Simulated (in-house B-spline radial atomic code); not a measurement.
**Rg⁸³⁺: excited configurations**

Wanted: excitation energies of Rg⁸³⁺ as differences of total energies (ΔSCF).

Method: Dirac-Hartree-Fock, average of configuration, Fermi nucleus, basis-set limit. Code: in-house B-spline radial atomic code version 1.

**1. What is computed**

- element: roentgenium (Z = 111)
- charge: +83
- electrons: 28
- configuration: [Ar] 3d10
- Hamiltonian: Dirac-Coulomb
- nucleus: Fermi, rms radius 6.052 fm

Outer shells as boxes (Hund's rule):

[Ar] 3d10
```
[Ar] core
3d [↑↓][↑↓][↑↓][↑↓][↑↓]
```

The configuration is taken from the isoelectronic series, and need not be the lowest at this charge.

The run's settings:

```ini
Z = 111
electrons = 28.0
configuration = [Ar] 3d10
hamiltonian = dirac
method = hf
spin_polarised = False
nucleus = fermi
rms_radius = 6.0522139476378785
mass_number = 282
atomic_mass = 282.169343
speed_of_light = 137.035999084
```

This reference run was done before. Its total energy is -38783.314189 hartree, and its levels are (the highest eight at most):

| orbital | occupation | energy (eV) | <r> (bohr) |
| --- | --- | --- | --- |
| 2s1/2 | 2 | -44525.1 | 0.04087 |
| 2p1/2 | 2 | -43507.7 | 0.03183 |
| 2p3/2 | 4 | -33133.2 | 0.04490 |
| 3s1/2 | 2 | -16254.3 | 0.1065 |
| 3p1/2 | 2 | -15791.0 | 0.09847 |
| 3p3/2 | 4 | -13154.6 | 0.1199 |
| 3d3/2 | 4 | -12477.6 | 0.1021 |
| 3d5/2 | 6 | -12013.5 | 0.1080 |

**2. Configuration [Ne] 3s2 3p5 3d10 4p1**

Settings: those of step 1 with these lines changed.

```diff
@@ -2,3 +2,3 @@
 electrons = 28.0
-configuration = [Ar] 3d10
+configuration = [Ne] 3s2 3p5 3d10 4p1
 hamiltonian = dirac
```

Main fields of the result record, rounded:

```text
{
  "status": "converged",
  "iterations": 8,
  "energy [hartree]": {"total": -38535.4548134, "kinetic": 56667.0833148, "nuclear": -99504.1458568, "coulomb": 4703.08333534, "exact_exchange": -401.475606846},
  "breit [hartree]": {"gaunt": 75.91199, "retardation": -7.19749, "frequency_dependence": -2.299126},
  "qed [hartree]": {"uehling": -28.4936, "wichmann_kroll": 1.791136},
  "recoil [hartree]": 0.0407323,
  "orbitals [hartree, bohr; first row names the columns]": [
    ["name", "occ", "eps", "<r>"],
    ["1s1/2", 2.0, -7145.1969, 0.0099906],
    ["2s1/2", 2.0, -1640.6291, 0.040858],
    ["2p1/2", 2.0, -1603.4257, 0.031834],
    ["2p3/2", 4.0, -1221.7985, 0.044909],
    ["3s1/2", 2.0, -599.57998, 0.10634],
    ["3p1/2", 1.6667, -583.21798, 0.098225],
    ["3p3/2", 3.3333, -485.96903, 0.1195],
    ["3d3/2", 4.0, -461.21488, 0.10177],
    ["3d5/2", 6.0, -444.07772, 0.10763],
    ["4p1/2", 0.33333, -291.06029, 0.20449],
    ["4p3/2", 0.66667, -256.0756, 0.23442]
  ],
  "sum_r [bohr^k]": {"-1": 897.2305, "1": 2.397031, "2": 0.3039411},
  "energy_minus_base [hartree]": 247.859375
}
```

Run time: 0.44 s. Hardware: 1 thread, shared host.

energy_minus_base is the energy less that of the reference run.

Radial density 4πr²n(r) and radial functions P(r) = rR(r):

| r (bohr) | 4πr²n | 3p3/2 | 4p3/2 |
| --- | --- | --- | --- |
| 0.000904 | 61.82 | 0.0202 | 0.0128 |
| 0.00129 | 87.48 | 0.0379 | 0.0240 |
| 0.00185 | 119.2 | 0.0711 | 0.0449 |
| 0.00265 | 153.3 | 0.1310 | 0.0827 |
| 0.00379 | 182.4 | 0.2360 | 0.1488 |
| 0.00543 | 196.4 | 0.4143 | 0.2607 |
| 0.00777 | 188.1 | 0.6959 | 0.4364 |
| 0.0111 | 166.8 | 1.0958 | 0.6827 |
| 0.0159 | 162.0 | 1.5734 | 0.9677 |
| 0.0228 | 191.9 | 1.9354 | 1.1560 |
| 0.0326 | 212.8 | 1.7867 | 0.9815 |
| 0.0466 | 180.5 | 0.6960 | 0.1850 |
| 0.0667 | 164.8 | -1.2688 | -1.0393 |
| 0.0955 | 181.8 | -2.9452 | -1.5499 |
| 0.137 | 107.9 | -2.8724 | -0.1172 |
| 0.196 | 25.89 | -1.3944 | 2.0716 |
| 0.280 | 5.061 | -0.2914 | 2.1789 |
| 0.401 | 0.4159 | -0.0189 | 0.7287 |
| 0.573 | 0.003238 | -0.0003 | 0.0671 |
| 0.820 | 7.830e-07 | 0.0000 | 0.0011 |

Clear maxima of the radial density (full grid of the record): 0.0054, 0.033, 0.096 bohr.

**3. [Ne] 3s2 3p5 3d10 5p1**

Settings: those of step 2 with these lines changed.

```diff
@@ -2,3 +2,3 @@
 electrons = 28.0
-configuration = [Ne] 3s2 3p5 3d10 4p1
+configuration = [Ne] 3s2 3p5 3d10 5p1
 hamiltonian = dirac
```

Results of the run:

```text
{
  "status": "converged",
  "iterations": 7,
  "energy [hartree]": {"total": -38432.3118448, "kinetic": 56533.5045439, "nuclear": -99218.3913807, "coulomb": 4652.91047818, "exact_exchange": -400.335486117},
  "breit [hartree]": {"gaunt": 75.6433, "retardation": -7.158051, "frequency_dependence": -2.286802},
  "qed [hartree]": {"uehling": -28.48507, "wichmann_kroll": 1.790424},
  "recoil [hartree]": 0.04075484,
  "orbitals [hartree, bohr; first row names the columns]": [
    ["name", "occ", "eps", "<r>"],
    ["1s1/2", 2.0, -7147.6281, 0.0099903],
    ["2s1/2", 2.0, -1642.6888, 0.040854],
    ["2p1/2", 2.0, -1605.5482, 0.03183],
    ["2p3/2", 4.0, -1223.8083, 0.044902],
    ["3s1/2", 2.0, -601.21713, 0.10629],
    ["3p1/2", 1.6667, -584.87535, 0.09819],
    ["3p3/2", 3.3333, -487.52571, 0.11942],
    ["3d3/2", 4.0, -462.88632, 0.1017],
    ["3d5/2", 6.0, -445.72174, 0.10755],
    ["5p1/2", 0.33333, -175.74213, 0.34621],
    ["5p3/2", 0.66667, -159.00718, 0.38408]
  ],
  "sum_r [bohr^k]": {"-1": 894.656, "1": 2.542843, "2": 0.4021409},
  "energy_minus_base [hartree]": 351.002344
}
```

Wall time 0.4 s (1 thread, shared host).

**4. Configuration [Ne] 3s2 3p5 3d10 6g1**

Settings: those of step 3 with these lines changed.

```diff
@@ -2,3 +2,3 @@
 electrons = 28.0
-configuration = [Ne] 3s2 3p5 3d10 5p1
+configuration = [Ne] 3s2 3p5 3d10 6g1
 hamiltonian = dirac
```

Results of the run:

```text
{
  "status": "converged",
  "iterations": 7,
  "energy [hartree]": {"total": -38366.6358798, "kinetic": 56438.963233, "nuclear": -99030.433284, "coulomb": 4624.53796071, "exact_exchange": -399.703789418},
  "breit [hartree]": {"gaunt": 75.41026, "retardation": -7.121785, "frequency_dependence": -2.274818},
  "qed [hartree]": {"uehling": -28.47715, "wichmann_kroll": 1.789766},
  "recoil [hartree]": 0.04080768,
  "orbitals [hartree, bohr; first row names the columns]": [
    ["name", "occ", "eps", "<r>"],
    ["1s1/2", 2.0, -7149.1886, 0.0099901],
    ["2s1/2", 2.0, -1643.9125, 0.04085],
    ["2p1/2", 2.0, -1606.8334, 0.031827],
    ["2p3/2", 4.0, -1224.9879, 0.044896],
    ["3s1/2", 2.0, -602.09418, 0.10627],
    ["3p1/2", 1.6667, -585.77498, 0.098164],
    ["3p3/2", 3.3333, -488.35272, 0.11939],
    ["3d3/2", 4.0, -463.78713, 0.10165],
    ["3d5/2", 6.0, -446.60043, 0.10751],
    ["6g7/2", 0.44444, -99.086136, 0.51473],
    ["6g9/2", 0.55556, -98.764816, 0.51712]
  ],
  "sum_r [bohr^k]": {"-1": 892.9625, "1": 2.686706, "2": 0.5461817},
  "energy_minus_base [hartree]": 416.678309
}
```

It took 0.51 s on 1 thread, shared host.

**5. Run with [Ar] 3d9 5d1**

Settings: those of step 4 with these lines changed.

```diff
@@ -2,3 +2,3 @@
 electrons = 28.0
-configuration = [Ne] 3s2 3p5 3d10 6g1
+configuration = [Ar] 3d9 5d1
 hamiltonian = dirac
```

Results of the run:

```text
{
  "status": "converged",
  "iterations": 7,
  "energy [hartree]": {"total": -38487.3097953, "kinetic": 56705.3266627, "nuclear": -99440.0124596, "coulomb": 4649.66109353, "exact_exchange": -402.285091884},
  "breit [hartree]": {"gaunt": 76.19269, "retardation": -7.226139, "frequency_dependence": -2.336527},
  "qed [hartree]": {"uehling": -28.52929, "wichmann_kroll": 1.793962},
  "recoil [hartree]": 0.04063379,
  "orbitals [hartree, bohr; first row names the columns]": [
    ["name", "occ", "eps", "<r>"],
    ["1s1/2", 2.0, -7146.3241, 0.0099914],
    ["2s1/2", 2.0, -1642.8087, 0.040862],
    ["2p1/2", 2.0, -1605.5056, 0.031819],
    ["2p3/2", 4.0, -1224.0412, 0.04487],
    ["3s1/2", 2.0, -601.89721, 0.10628],
    ["3p1/2", 2.0, -585.02019, 0.098203],
    ["3p3/2", 4.0, -487.54262, 0.11946],
    ["3d3/2", 3.6, -463.47289, 0.10164],
    ["3d5/2", 5.4, -446.26392, 0.1075],
    ["5d3/2", 0.4, -154.06653, 0.37245],
    ["5d5/2", 0.6, -150.88776, 0.3813]
  ],
  "sum_r [bohr^k]": {"-1": 896.6534, "1": 2.555834, "2": 0.4102548},
  "energy_minus_base [hartree]": 296.004393
}
```

Run time: 0.44 s. Hardware: 1 thread, shared host.

**6. Configuration [Ar] 3d9 7p1**

Settings: those of step 5 with these lines changed.

```diff
@@ -2,3 +2,3 @@
 electrons = 28.0
-configuration = [Ar] 3d9 5d1
+configuration = [Ar] 3d9 7p1
 hamiltonian = dirac
```

Results of the run:

```text
{
  "status": "converged",
  "iterations": 7,
  "energy [hartree]": {"total": -38415.5102899, "kinetic": 56638.1559827, "nuclear": -99257.7557993, "coulomb": 4605.9683092, "exact_exchange": -401.878782461},
  "breit [hartree]": {"gaunt": 76.14783, "retardation": -7.21368, "frequency_dependence": -2.340159},
  "qed [hartree]": {"uehling": -28.53365, "wichmann_kroll": 1.794287},
  "recoil [hartree]": 0.04058318,
  "orbitals [hartree, bohr; first row names the columns]": [
    ["name", "occ", "eps", "<r>"],
    ["1s1/2", 2.0, -7148.0258, 0.0099915],
    ["2s1/2", 2.0, -1644.5408, 0.04086],
    ["2p1/2", 2.0, -1607.2459, 0.031818],
    ["2p3/2", 4.0, -1225.7647, 0.044867],
    ["3s1/2", 2.0, -603.43659, 0.10625],
    ["3p1/2", 2.0, -586.58511, 0.098175],
    ["3p3/2", 4.0, -489.04282, 0.11942],
    ["3d3/2", 3.6, -465.02096, 0.10161],
    ["3d5/2", 5.4, -447.79428, 0.10746],
    ["7p1/2", 0.33333, -84.141526, 0.73605],
    ["7p3/2", 0.66667, -78.465856, 0.79027]
  ],
  "sum_r [bohr^k]": {"-1": 895.0116, "1": 2.949602, "2": 0.9164566},
  "energy_minus_base [hartree]": 367.803899
}
```

It took 0.41 s on 1 thread, shared host.

**7. Energies above the reference**

| net move | configuration | energy above the reference (eV) | largest <r> (bohr) |
| --- | --- | --- | --- |
| 3p → 4p | [Ne] 3s2 3p5 3d10 4p1 | 6744.60 | 0.234 |
| 3d → 5d | [Ar] 3d9 5d1 | 8054.69 | 0.381 |
| 3p → 5p | [Ne] 3s2 3p5 3d10 5p1 | 9551.26 | 0.384 |
| 3d → 7p | [Ar] 3d9 7p1 | 10008.5 | 0.790 |
| 3p → 6g | [Ne] 3s2 3p5 3d10 6g1 | 11338.4 | 0.517 |

Quantum defects of the promoted electron, δ = n − ζ/√(−2ε) with ζ = 84 and ε its orbital energy in hartree:

| promotion | δ |
| --- | --- |
| 3p → 4p | 0.370 |
| 3d → 5d | 0.185 |
| 3p → 5p | 0.370 |
| 3d → 7p | 0.374 |
| 3p → 6g | 0.028 |

**Reading.** The energies run from 6744.60 eV (3p → 4p) to 11338.4 eV (3p → 6g). Of those tabulated, the defect is largest for 7p (0.37) and least for 6g (0.03); at this charge much of the defect is relativistic. Two partly filled shells share a symmetry and can mix in the average, which may lower the energy, for: 3p → 4p; 3d → 5d; 3p → 5p. These are averages over configurations, without correlation, not spectroscopic levels.
